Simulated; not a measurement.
# Nb3N: one candidate of a structure search

Where does this trial cell of Nb3N go when cell and atoms are let free?

Computed with an electronic-structure code (DFT PBE, scalar-relativistic, plane waves, PAW, unless a step's input says otherwise).

## Step 1: The structure to begin with

The structure is cubic, space group Im-3m (No. 229). The conventional cell has a = 4.924 Å, b = 4.924 Å, c = 4.924 Å, α = 90.00°, β = 90.00°, γ = 90.00°. Nb (site symmetry 4/mmm) has 4 Nb at 2.46 Å and 2 N at 2.46 Å as nearest neighbours. N (site symmetry m-3m) is surrounded by 6 Nb at 2.46 Å.

As a file:

```cif
data_structure
_symmetry_space_group_name_H-M 'P 1'
_symmetry_Int_Tables_number 1
_cell_length_a 4.2640
_cell_length_b 4.2640
_cell_length_c 4.2640
_cell_angle_alpha 109.471
_cell_angle_beta 109.471
_cell_angle_gamma 109.471
_cell_volume 59.68
loop_
_atom_site_label
_atom_site_type_symbol
_atom_site_fract_x
_atom_site_fract_y
_atom_site_fract_z
_atom_site_occupancy
Nb1 Nb 0.00000 0.50000 0.50000 1
Nb2 Nb 0.50000 0.00000 0.50000 1
Nb3 Nb 0.50000 0.50000 0.00000 1
N1 N 0.00000 0.00000 0.00000 1
```

A structure generator made this guess: random cell by space group and Wyckoff sites (Im-3m, No. 229). Its size is a rough estimate.

## Step 2: A first look at the guess

input.yaml

```yaml
crystal:
  lattice:
    - [-2.46180806, 2.46180806, 2.46180806]
    - [2.46180806, -2.46180806, 2.46180806]
    - [2.46180806, 2.46180806, -2.46180806]
  atoms:
    - { symbol: Nb, position: [0.0, 0.5, 0.5] }
    - { symbol: Nb, position: [0.5, 0.0, 0.5] }
    - { symbol: Nb, position: [0.5, 0.5, 0.0] }
    - { symbol: "N", position: [0.0, 0.0, 0.0] }
basis:
  ecutwfc: 420
kpoints:
  mp_grid: { grid: [6, 6, 6] }
hamiltonian:
  xc: pbe
scf:
  occupations: { method: gaussian, width: 0.1 }
  lower_state_search: "off"
output:
  forces: true
  stress: true
  eigenvalues: true
```

Run with:

```sh
$ dft run input.yaml --threads 1 --pin off --max-ram 2048MiB --backend cpu --events-out ev --progress --plain --runs-dir out
```

Log, shortened:

```text
Warning: RAYON_NUM_THREADS=1 ignored (pool sized by the plan → 1); use --threads N
[...]
Pseudopotentials: kind: paw
Pseudopotential: Nb, paw, valence charge 13, recommended cutoff 420 eV (normal), Nb.paw
Pseudopotential: N, paw, valence charge 5, recommended cutoff 420 eV (normal), N.paw
Functional definition: PBE
[...]
Crystal: 4 atoms, lattice volume = 59.679 Å³
Basis set: ecut = 420 eV, 1157 PW (Γ), exchange–correlation on 60×60×60 points (8 copies of the dense FFT grid, shifted against one another)
Bands: 27, of which v1, the nominal top of the filled ones, is band 22 counted from 1 (21 counted from 0)
Symmetry: 48 space group operations
Space group: Im-3m (ITA 229), of the structure as read, at distance tolerance 3.9e-5 Å
k-points: 16 of 216
[...]
SCF iter   1: F=—  HF=-14037.272403 eV  |F-HF|=—  |Δ(HF+E_count)|=         —  Δρ=1.53e-2  dr2=2.27e-1  ethr=1.77e-3  ⟨swp⟩=4.8  Hψ=1815  notcnv=0
[...]
SCF iter   7: F=-14037.230735 eV  HF=-14037.230735 eV  |F-HF|=4.17e-10  |Δ(HF+E_count)|=   4.70e-8  Δρ=4.51e-6  dr2=8.76e-9  ethr=2.27e-10  ⟨swp⟩=6.6  Hψ=1613  notcnv=0
[...]
SCF converged after 7 iterations
Free energy (F): -14037.230735 eV
[...]
E sigma→0 (E₀):  -14037.227855 eV
Entropy (-TS):   -0.005759 eV (-1.440 meV/atom)
Fermi energy:    17.686470 eV
[...]
--- Forces (eV/Å), atoms counted from 1 ---
  atom   1  Nb     0.00000000    -0.00000000     0.00000000
  atom   2  Nb     0.00000000     0.00000000     0.00000000
  atom   3  Nb     0.00000000    -0.00000000     0.00000000
  atom   4  N     -0.00000000     0.00000000     0.00000000
[...]
--- Stress (GPa, compression-positive) ---
        9.647905       0.000000       0.000000
       -0.000000       9.647905      -0.000000
       -0.000000       0.000000       9.647905
  P = ⅓ Tr σ = 9.6479 GPa (96.479 kbar)
--- Band table (eV; the first three rows and the last of 16) ---
  k-point 0: bands = ["-37.5597", "-36.7881", "-36.7881", "-14.7168", "-14.7168", "-14.7168", "-13.2027", "-13.2027", "-13.2027", "-11.7521", "-11.7521", "-11.7521", "3.6192", "12.8006", "12.8006", "12.8006", "13.6137", "14.1560", "14.1560", "15.4692", "15.4692", "15.4692", "19.9577", [...]
[...]
```

It took 1.4 s on 1 thread of Intel Xeon Platinum 8223CL at 3.00GHz (Skylake/Cascade Lake), shared host; peak memory 0.35 GiB.

From the probe: pressure 9.6 GPa, largest force 0.00 eV/Å, gap on this mesh 0.09 eV. A guess like this is first relaxed loosely on the coarse mesh.

## Step 3: Rough relaxation on the coarse mesh

Edit input.yaml of step 2 so:

```diff
@@ -23 +23,6 @@
   eigenvalues: true
+relax:
+  adjacent_minimum: "off"
+  f_tol: 0.04
+  max_steps: 70
+  cell: { stress_tol: 0.4 }
```

Run with:

```sh
$ dft run input.yaml --threads 1 --pin off --max-ram 2048MiB --backend cpu --events-out ev --progress --plain --runs-dir out
```

Log:

```text
Warning: RAYON_NUM_THREADS=1 ignored (pool sized by the plan → 1); use --threads N
Engine: dft, x86_64-unknown-linux-gnu
[... 4 set-up lines as earlier in the session ...]
  parameter kappa = 0.804
  parameter beta = 0.06672455060314922
  exchange = pbe_x(kappa = kappa, mu = beta*pi^2/3)
  correlation = pbe_c(beta = beta)
Crystal: 4 atoms, lattice volume = 59.679 Å³
Basis set: ecut = 420 eV, 1157 PW (Γ), exchange–correlation on 60×60×60 points (8 copies of the dense FFT grid, shifted against one another)
Bands: 27, of which v1, the nominal top of the filled ones, is band 22 counted from 1 (21 counted from 0)
[... 2 set-up lines as earlier in the session ...]
k-points: 16 of 216
Non-local potential: Nb, projectors of the file, l = 0: 3, l = 1: 2, l = 2: 2, l = 3: 1
Non-local potential: N, projectors of the file, l = 0: 2, l = 1: 2, l = 2: 1
PAW form: soft (Blöchl's): semilocal exchange-correlation on the pseudo side does not see the compensation charge
PAW one-centre angular grid: Nb, 590 points (default); XC on 64 Gauss nodes
PAW one-centre angular grid: N, 110 points (default); XC on 64 Gauss nodes
Initial density: superposition of atomic densities (neutral atoms: chi_scale 0, normalization atom), corrected by the library's trained network
Initial wavefunctions: pseudopotential atomic-orbital guess
Functional: x = pbe(κ = 0.804, μ = 0.2195149727645171), c = pbe(β = 0.06672455060314922)
SCF iter   1: F=—  HF=-14037.272403 eV  |F-HF|=—  |Δ(HF+E_count)|=         —  Δρ=1.53e-2  dr2=2.27e-1  ethr=1.77e-3  ⟨swp⟩=4.8  Hψ=1815  notcnv=0
preconditioner: auto → Kerker (q_TF=auto, 2.593 Å⁻¹)  [metal: Δε(μ)=0.094 eV  Ē_g=5.560 eV  σ=0.100 eV  W_gap=0.45  n_scr=18 (ndim 8)  ℏωp=21.5 eV  f_vac=0.000  D(μ)=1.16/eV (n_scr^D=12)]
SCF iter   2: F=—  HF=-14037.234833 eV  |F-HF|=—  |Δ(HF+E_count)|=   3.76e-2  Δρ=6.92e-3  dr2=1.56e-2  ethr=5.16e-4  ⟨swp⟩=1.9  Hψ=639  notcnv=0  defer=2
SCF iter   3: F=—  HF=-14037.232401 eV  |F-HF|=—  |Δ(HF+E_count)|=   2.43e-3  Δρ=3.66e-3  dr2=7.51e-3  ethr=3.55e-5  ⟨swp⟩=2.0  Hψ=548  notcnv=0  defer=2
SCF iter   4: F=—  HF=-14037.230735 eV  |F-HF|=—  |Δ(HF+E_count)|=   1.67e-3  Δρ=6.01e-4  dr2=1.39e-4  ethr=1.71e-5  ⟨swp⟩=2.0  Hψ=565  notcnv=0  defer=2
SCF iter   5: F=—  HF=-14037.230740 eV  |F-HF|=—  |Δ(HF+E_count)|=   4.38e-6  Δρ=1.61e-4  dr2=1.83e-5  ethr=3.15e-7  ⟨swp⟩=2.2  Hψ=621  notcnv=0  defer=2
SCF iter   6: F=—  HF=-14037.230735 eV  |F-HF|=—  |Δ(HF+E_count)|=   4.96e-6  Δρ=1.97e-5  dr2=1.30e-7  ethr=4.16e-8  ⟨swp⟩=2.0  Hψ=555  notcnv=0  defer=3
SCF iter   7: F=-14037.230735 eV  HF=-14037.230735 eV  |F-HF|=4.17e-10  |Δ(HF+E_count)|=   4.70e-8  Δρ=4.51e-6  dr2=8.76e-9  ethr=2.27e-10  ⟨swp⟩=6.6  Hψ=1613  notcnv=0
SCF 1 converged in 7 iterations: F = -14037.230735 eV  dr2 = 8.76e-9
relax step   1: F+E_penalty+E_count = -14037.23073460 eV  Δ(F+E_penalty+E_count) = +0.000e0 eV  max|allowed force component| = 1.283e-29 eV/Å  Δτ_max = 0.0000 Å  P = +9.648 GPa  Ω = 59.679 Å³  (7 SCF iters, dr2 threshold 1.00e-7 eV, accepted)
Crystal: 4 atoms, lattice volume = 64.706 Å³
Basis set: ecut = 420 eV, 1253 PW (Γ), exchange–correlation on 60×60×60 points (8 copies of the dense FFT grid, shifted against one another)
Initial density: handed on by an earlier stage of this run
Initial wavefunctions: those handed on with the density
iter 1 solved again at ethr=4.79e-5 eV; its pass at ethr=3.10e-3 eV (dr2=2.11e-2 eV) is discarded
SCF iter   1: F=—  HF=-14037.297528 eV  |F-HF|=—  |Δ(HF+E_count)|=         —  Δρ=4.65e-3  dr2=2.09e-2  ethr=4.79e-5  ⟨swp⟩=1.0  Hψ=2255  notcnv=0
preconditioner: auto → Resta (q_TF=auto, 2.558 Å⁻¹)  ε∞=17.4  [insulator: Δε(μ)=0.234 eV  Ē_g=5.094 eV  σ=0.100 eV  W_gap=0.73  n_scr=18 (ndim 8)  ℏωp=20.6 eV  f_vac=0.000  D(μ)=1.43/eV (n_scr^D=12)  ε∞_Penn≈17.4]
SCF iter   2: F=—  HF=-14037.294612 eV  |F-HF|=—  |Δ(HF+E_count)|=   2.92e-3  Δρ=2.80e-3  dr2=7.42e-3  ethr=4.74e-5  ⟨swp⟩=1.0  Hψ=432  notcnv=0
SCF iter   3: F=—  HF=-14037.292704 eV  |F-HF|=—  |Δ(HF+E_count)|=   1.91e-3  Δρ=4.75e-4  dr2=1.40e-4  ethr=1.69e-5  ⟨swp⟩=2.1  Hψ=590  notcnv=0
SCF iter   4: F=—  HF=-14037.292698 eV  |F-HF|=—  |Δ(HF+E_count)|=   5.81e-6  Δρ=1.08e-4  dr2=5.01e-6  ethr=3.18e-7  ⟨swp⟩=2.8  Hψ=761  notcnv=0
SCF iter   5: F=—  HF=-14037.292699 eV  |F-HF|=—  |Δ(HF+E_count)|=   6.10e-7  Δρ=2.75e-5  dr2=4.82e-7  ethr=1.14e-8  ⟨swp⟩=2.1  Hψ=595  notcnv=0
SCF iter   6: F=-14037.292699 eV  HF=-14037.292699 eV  |F-HF|=5.04e-9  |Δ(HF+E_count)|=   6.92e-8  Δρ=4.60e-6  dr2=7.99e-9  ethr=9.09e-10  ⟨swp⟩=4.2  Hψ=1435  notcnv=0
SCF 2 converged in 6 iterations: F = -14037.292699 eV  dr2 = 7.99e-9
relax step   2: F+E_penalty+E_count = -14037.29269859 eV  Δ(F+E_penalty+E_count) = -6.196e-2 eV  max|allowed force component| = 1.194e-29 eV/Å  Δτ_max = 0.0000 Å  P = -4.348 GPa  Ω = 64.706 Å³  energy of the carried Pulay correction = -5.466e-3 eV  (6 SCF iters, dr2 threshold 4.00e-7 eV, accepted)
Crystal: 4 atoms, lattice volume = 63.056 Å³
iter 1 solved again at ethr=3.91e-6 eV; its pass at ethr=3.10e-3 eV (dr2=1.72e-3 eV) is discarded
SCF iter   1: F=—  HF=-14037.319757 eV  |F-HF|=—  |Δ(HF+E_count)|=         —  Δρ=1.40e-3  dr2=1.77e-3  ethr=3.91e-6  ⟨swp⟩=1.1  Hψ=2273  notcnv=0
preconditioner: auto → Resta (q_TF=auto, 2.569 Å⁻¹)  ε∞=17.3  [insulator: Δε(μ)=0.227 eV  Ē_g=5.186 eV  σ=0.100 eV  W_gap=0.65  n_scr=18 (ndim 8)  ℏωp=20.9 eV  f_vac=0.000  D(μ)=1.42/eV (n_scr^D=12)  ε∞_Penn≈17.3]
SCF iter   2: F=—  HF=-14037.319521 eV  |F-HF|=—  |Δ(HF+E_count)|=   2.36e-4  Δρ=8.42e-4  dr2=6.35e-4  ethr=3.91e-6  ⟨swp⟩=1.0  Hψ=432  notcnv=0
SCF iter   3: F=—  HF=-14037.319362 eV  |F-HF|=—  |Δ(HF+E_count)|=   1.59e-4  Δρ=1.39e-4  dr2=1.09e-5  ethr=1.44e-6  ⟨swp⟩=2.1  Hψ=592  notcnv=0
SCF iter   4: F=—  HF=-14037.319355 eV  |F-HF|=—  |Δ(HF+E_count)|=   7.44e-6  Δρ=2.90e-5  dr2=3.36e-7  ethr=2.48e-8  ⟨swp⟩=2.8  Hψ=769  notcnv=0
iter 5 did not close the SCF: its close was put off for the readings that it lacked (scf_convergence_deferred on its scf_iter line)
SCF iter   5: F=-14037.319355 eV  HF=-14037.319355 eV  |F-HF|=1.80e-8  |Δ(HF+E_count)|=   5.40e-8  Δρ=7.40e-6  dr2=3.70e-8  ethr=7.63e-10  ⟨swp⟩=2.0  Hψ=578  notcnv=0
SCF iter   6: F=-14037.319355 eV  HF=-14037.319355 eV  |F-HF|=2.55e-10  |Δ(HF+E_count)|=   2.83e-9  Δρ=1.30e-6  dr2=5.37e-10  ethr=8.41e-11  ⟨swp⟩=2.0  Hψ=1171  notcnv=0
SCF 3 converged in 6 iterations: F = -14037.319355 eV  dr2 = 5.37e-10
relax step   3: F+E_penalty+E_count = -14037.31935497 eV  Δ(F+E_penalty+E_count) = -2.666e-2 eV  max|allowed force component| = 1.170e-29 eV/Å  Δτ_max = 0.0000 Å  P = -0.398 GPa  Ω = 63.056 Å³  energy of the carried Pulay correction = -3.721e-3 eV  (6 SCF iters, dr2 threshold 4.00e-7 eV, accepted)
Initial wavefunctions: pseudopotential atomic-orbital guess (no wavefunctions were taken with the density)
iter 1 solved again at ethr=1.99e-8 eV; its pass at ethr=3.10e-3 eV (dr2=8.78e-6 eV) is discarded
SCF iter   1: F=—  HF=-14037.324103 eV  |F-HF|=—  |Δ(HF+E_count)|=         —  Δρ=2.30e-4  dr2=6.72e-6  ethr=1.99e-8  ⟨swp⟩=3.4  Hψ=2929  notcnv=0
preconditioner: auto → Resta (q_TF=auto, 2.569 Å⁻¹)  ε∞=17.2  [insulator: Δε(μ)=0.232 eV  Ē_g=5.193 eV  σ=0.100 eV  W_gap=0.67  n_scr=18 (ndim 8)  ℏωp=20.9 eV  f_vac=0.000  D(μ)=1.42/eV (n_scr^D=12)  ε∞_Penn≈17.2]
SCF iter   2: F=—  HF=-14037.324107 eV  |F-HF|=—  |Δ(HF+E_count)|=   4.25e-6  Δρ=1.13e-4  dr2=8.99e-7  ethr=1.53e-8  ⟨swp⟩=2.0  Hψ=575  notcnv=0
SCF iter   3: F=—  HF=-14037.324112 eV  |F-HF|=—  |Δ(HF+E_count)|=   4.46e-6  Δρ=2.49e-5  dr2=6.14e-8  ethr=2.04e-9  ⟨swp⟩=2.0  Hψ=575  notcnv=0
iter 4 did not close the SCF: its close was put off for the readings that it lacked (scf_convergence_deferred on its scf_iter line)
SCF iter   4: F=-14037.324112 eV  HF=-14037.324112 eV  |F-HF|=2.00e-10  |Δ(HF+E_count)|=   2.36e-7  Δρ=9.93e-7  dr2=2.78e-10  ethr=1.40e-10  ⟨swp⟩=2.0  Hψ=578  notcnv=0
iter 5 did not close the SCF: its close was put off for the readings that it lacked (scf_convergence_deferred on its scf_iter line)
SCF iter   5: F=-14037.324112 eV  HF=-14037.324112 eV  |F-HF|=0.00e0  |Δ(HF+E_count)|=  2.71e-10  Δρ=1.03e-7  dr2=7.45e-12  ethr=1.00e-12  ⟨swp⟩=2.2  Hψ=579  notcnv=0
SCF iter   6: F=-14037.324112 eV  HF=-14037.324112 eV  |F-HF|=3.64e-12  |Δ(HF+E_count)|=  5.46e-12  Δρ=1.95e-8  dr2=1.47e-13  ethr=1.00e-12  ⟨swp⟩=1.1  Hψ=932  notcnv=0
SCF 4 converged in 6 iterations: F = -14037.324112 eV  dr2 = 1.47e-13
relax step   4: F+E_penalty+E_count = -14037.32411207 eV  Δ(F+E_penalty+E_count) = -4.757e-3 eV  max|allowed force component| = 1.081e-29 eV/Å  Δτ_max = 0.0000 Å  P = -0.300 GPa  Ω = 63.056 Å³  stress off target by 3.00e-1 GPa  SCF on the basis re-selected at this cell (its energy is not comparable with the rows above)  (6 SCF iters)
basis re-selected at this cell: Δ(F+E_penalty+E_count) = -4.757e-3 eV, ΔP = +0.098 GPa vs the last step (what re-selecting the basis moved, of the pressure what is left beyond the Pulay correction that the steps carried, after the strain that the cell walked since its last selection, with what the two solves' SCF thresholds leave and, on support functions, any second-order correction that the steps lacked; it is no measure of the basis error at this ecutwfc). This SCF's stress stands 3.00e-1 GPa from its target on what of the cell is left free (relax.cell.stress_tol is 4.00e-1 GPa) and its largest allowed force component is 1.08e-29 eV/Å (relax.f_tol is 4.00e-2 eV/Å): within both
SCF converged after 6 iterations
Free energy (F): -14037.324112 eV
Harris-Foulkes:  -14037.324112 eV  (|F-HF|=3.64e-12)
Internal energy: -14037.317008 eV  (E = F + TS)
E sigma→0 (E₀):  -14037.320560 eV
Entropy (-TS):   -0.007104 eV (-1.776 meV/atom)
Fermi energy:    16.582156 eV
--- Per-component energies (eV) ---
  E_band       = -231.238860
  E_kinetic    = 1316.294708
  E_local      = -2466.342952  (includes V_loc(G=0)·N_el)
  E_nonlocal   = 412.457853
  E_hartree    = 782.269569
  E_xc         = -585.859687
  E_vxc        = -714.308175  (∫ρ·V_xc dr)
  E_paw        = -9348.880115  (= ΣΔE_a)
  E_vpaw       = -343.879533  (= ΣTr[D̂ρ^β])
  E_aug_tail   = 0.000101  (compensation charges beyond the density's cutoff)
  E_ewald      = -4147.256484
  E_smearing   = -0.007104  (= −TS)
  E_closure    = 0.000000  (closes the sum)
  Σ components = -14037.324112   (vs F -14037.324112, Δ=0.00e0)
--- Forces (eV/Å), atoms counted from 1 ---
  atom   1  Nb     0.00000000    -0.00000000    -0.00000000
  atom   2  Nb     0.00000000    -0.00000000     0.00000000
  atom   3  Nb     0.00000000    -0.00000000     0.00000000
  atom   4  N      0.00000000    -0.00000000    -0.00000000
  max |Σ_I F_I| component: 4.30e-29 eV/Å
--- Stress (GPa, compression-positive) ---
       -0.300405      -0.000000       0.000000
        0.000000      -0.300405       0.000000
        0.000000      -0.000000      -0.300405
  P = ⅓ Tr σ = -0.3004 GPa (-3.004 kbar)
--- Band table (eV; the first three rows and the last of 16) ---
  k-point 0: bands = ["-38.6505", "-38.0088", "-38.0088", "-15.6703", "-15.6703", "-15.6703", "-14.3741", "-14.3741", "-14.3741", "-13.0871", "-13.0871", "-13.0871", "2.8013", "12.0504", "12.0504", "12.0504", "12.4578", "13.2302", "13.2302", "14.5007", "14.5007", "14.5007", "18.6068", "19.4469", "19.4469", "19.4469", "19.9414"]
  k-point 1: bands = ["-38.6131", "-38.0481", "-38.0112", "-15.6749", "-15.5219", "-15.5143", "-14.4006", "-14.3710", "-14.3608", "-13.2836", "-13.2735", "-13.0923", "2.9311", "12.0585", "12.0737", "12.4290", "12.7673", "13.3977", "13.4726", "14.2452", "14.6687", "14.7434", "18.8504", "18.9002", "18.9864", "19.1739", "20.0947"]
  k-point 2: bands = ["-38.5156", "-38.1495", "-38.0161", "-15.6840", "-15.1093", "-15.0832", "-14.4534", "-14.3647", "-14.3399", "-13.7901", "-13.7588", "-13.1026", "3.2005", "11.7229", "12.1105", "13.0095", "13.3422", "13.5208", "14.3887", "15.2460", "15.4596", "15.5014", "17.2089", "18.1825", "18.1875", "18.3914", "19.1561"]
  k-point 15: bands = ["-38.4243", "-38.4243", "-37.8169", "-15.7655", "-15.7655", "-15.7655", "-14.2927", "-14.2927", "-14.2927", "-13.1012", "-13.1012", "-13.1012", "2.9936", "13.4054", "13.6376", "13.6376", "13.6376", "13.6409", "13.6409", "13.8703", "13.8703", "13.8703", "18.5117", "18.5117", "18.5117", "19.1544", "19.6816"]
--- Relaxed structure (3 steps of the walk, 3 accepted, 1 SCFs on fresh bases) ---
  F+E_penalty+E_count = -14037.32411207 eV   max|allowed force component| = 1.081e-29 eV/Å   (the final SCF, on the basis selected at the relaxed cell)
  cell:  # Å, volume = 63.0557 Å³
    - [-2.5073879551443246, 2.5073879551443246, 2.5073879551443246]
    - [2.5073879551443246, -2.5073879551443246, 2.5073879551443246]
    - [2.5073879551443246, 2.5073879551443246, -2.5073879551443246]
  atoms:
    - { symbol: Nb, position: [-8.236482825604005e-35, 0.5, 0.5] }
    - { symbol: Nb, position: [0.5, 3.7063152660642416e-35, 0.5] }
    - { symbol: Nb, position: [0.5, 0.5, -1.6423287512528667e-34] }
    - { symbol: N, position: [-1.78263785646532e-36, 1.1408882281147255e-35, 7.588944017318733e-36] }
```

Run time: 5.9 s. Hardware: 1 thread of Intel Xeon Platinum 8223CL at 3.00GHz (Skylake/Cascade Lake), shared host; peak memory 0.38 GiB.

Step by step:

```csv
step,E - E(step 1) (eV/cell),largest force component (eV/Å),pressure (GPa),volume (Å³)
1,0.0000,0.0000,9.65,59.68
2,-0.0620,0.0000,-4.35,64.71
3,-0.0886,0.0000,-0.40,63.06
4,-0.0934,0.0000,-0.30,63.06
```

Step 1 is the start. Step 4 repeats the geometry before it on a plane-wave basis chosen anew for that cell, so its energy need not be comparable with the rows above.

Lengths and angles in the start's conventional setting:

|  | before | after | change |
| --- | --- | --- | --- |
| a (Å) | 4.924 | 5.015 | +1.9 % |
| b (Å) | 4.924 | 5.015 | +1.9 % |
| c (Å) | 4.924 | 5.015 | +1.9 % |
| volume (Å³/atom) | 14.92 | 15.76 | +5.7 % |
| shortest distance (Å) | 2.462 | 2.507 | +1.9 % |
| space group (0.01 Å) | Im-3m | Im-3m | same |

Forces and stress were held to the start's 48 operations: a distortion of lower symmetry was not tested.

(Part 1 of 2 ends here.)
